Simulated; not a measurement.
Run this with the DFT code, driven from Python and show what comes out.

The script, `bde_c2h5closi.py`:
```python
# -*- coding: utf-8 -*-
"""X-H bond energies and deprotonation of C2H5ClOSi without relaxation."""

import dft as az


def energy_of(molecule, charge=0, unpaired=0):
    calc = molecule.calculation().basis(gaussian="def2-TZVP").functional("hf")
    if charge:
        calc = calc.charge(charge)
    if unpaired:
        calc = calc.spin("collinear", total=unpaired)
    report = calc.run().report
    if report["published_state_doubts"]:
        print("  doubts:", report["published_state_doubts"])
    return report["free_energy_ev"]

def without(molecule, index):
    rest = az.Crystal.molecule()
    for i, site in enumerate(molecule.cartesian_sites):
        if i != index:
            rest = rest.atom(site.symbol, site.position_ang)
    return rest


def main():
    geometry_ang = [
        ("O", (-1.7289, 1.6111, 0.3607)),
        ("C", (-0.7758, 0.7372, 0.5525)),
        ("Cl", (-0.3566, 0.441, 2.177)),
        ("C", (-0.1366, 0.1577, -0.5054)),
        ("Si", (1.1236, -1.0979, -0.589)),
        ("H", (-2.0265, 1.9646, 1.242)),
        ("H", (-0.5494, 0.4187, -1.4831)),
        ("H", (1.4339, -1.4256, -1.9934)),
        ("H", (0.7294, -2.3086, 0.1919)),
        ("H", (2.3701, -0.5493, 0.0496)),
    ]
    molecule = az.Crystal.molecule()
    for symbol, xyz in geometry_ang:
        molecule = molecule.atom(symbol, xyz)

    whole = energy_of(molecule, 0)
    hydrogen = energy_of(az.Crystal.molecule().atom("H", (0, 0, 0)), 0, 1)
    print(f"E(molecule) = {whole:.5f} eV, E(H) = {hydrogen:.5f} eV")
    for index in [5, 6, 9]:
        radical = energy_of(without(molecule, index), 0, 1)
        print(f"H{index}: homolysis {96.485332 * (radical + hydrogen - whole):.1f} kJ/mol")
        anion = energy_of(without(molecule, index), -1)
        print(f"H{index}: loss of a proton {96.485332 * (anion - whole):.1f} kJ/mol")


if __name__ == "__main__":
    main()
```

```console
$ python bde_c2h5closi.py
E(molecule) = -24544.28941 eV, E(H) = -13.60052 eV
H5: homolysis 253.7 kJ/mol
H5: loss of a proton 1456.7 kJ/mol
H6: homolysis 358.3 kJ/mol
H6: loss of a proton 1691.9 kJ/mol
H9: homolysis 305.6 kJ/mol
H9: loss of a proton 1693.9 kJ/mol
```

Caveats:
- Total energies depend on the basis set; only differences at equal settings carry meaning.
- The geometry is a force-field or estimated start, not a minimum of this method, and the basis set is short of its limit. All parts are taken at fixed geometry, without zero-point energy.
- The expectation value of S² is noticeably off S(S+1) in at least one run, so that state is spin-contaminated.
- Hartree-Fock leaves correlation out, so bond, atomisation and ionisation energies come out well too low.
- Anions want diffuse functions, which this basis lacks.
- Hardware and time: 78 s on 1 thread of Arm Neoverse V1, on a shared host, peak memory 0.84 GiB.

(A comment or docstring line of the script was reworded after the run, the code is as it ran; lines on the test bed's own set-up are left out of the output.)
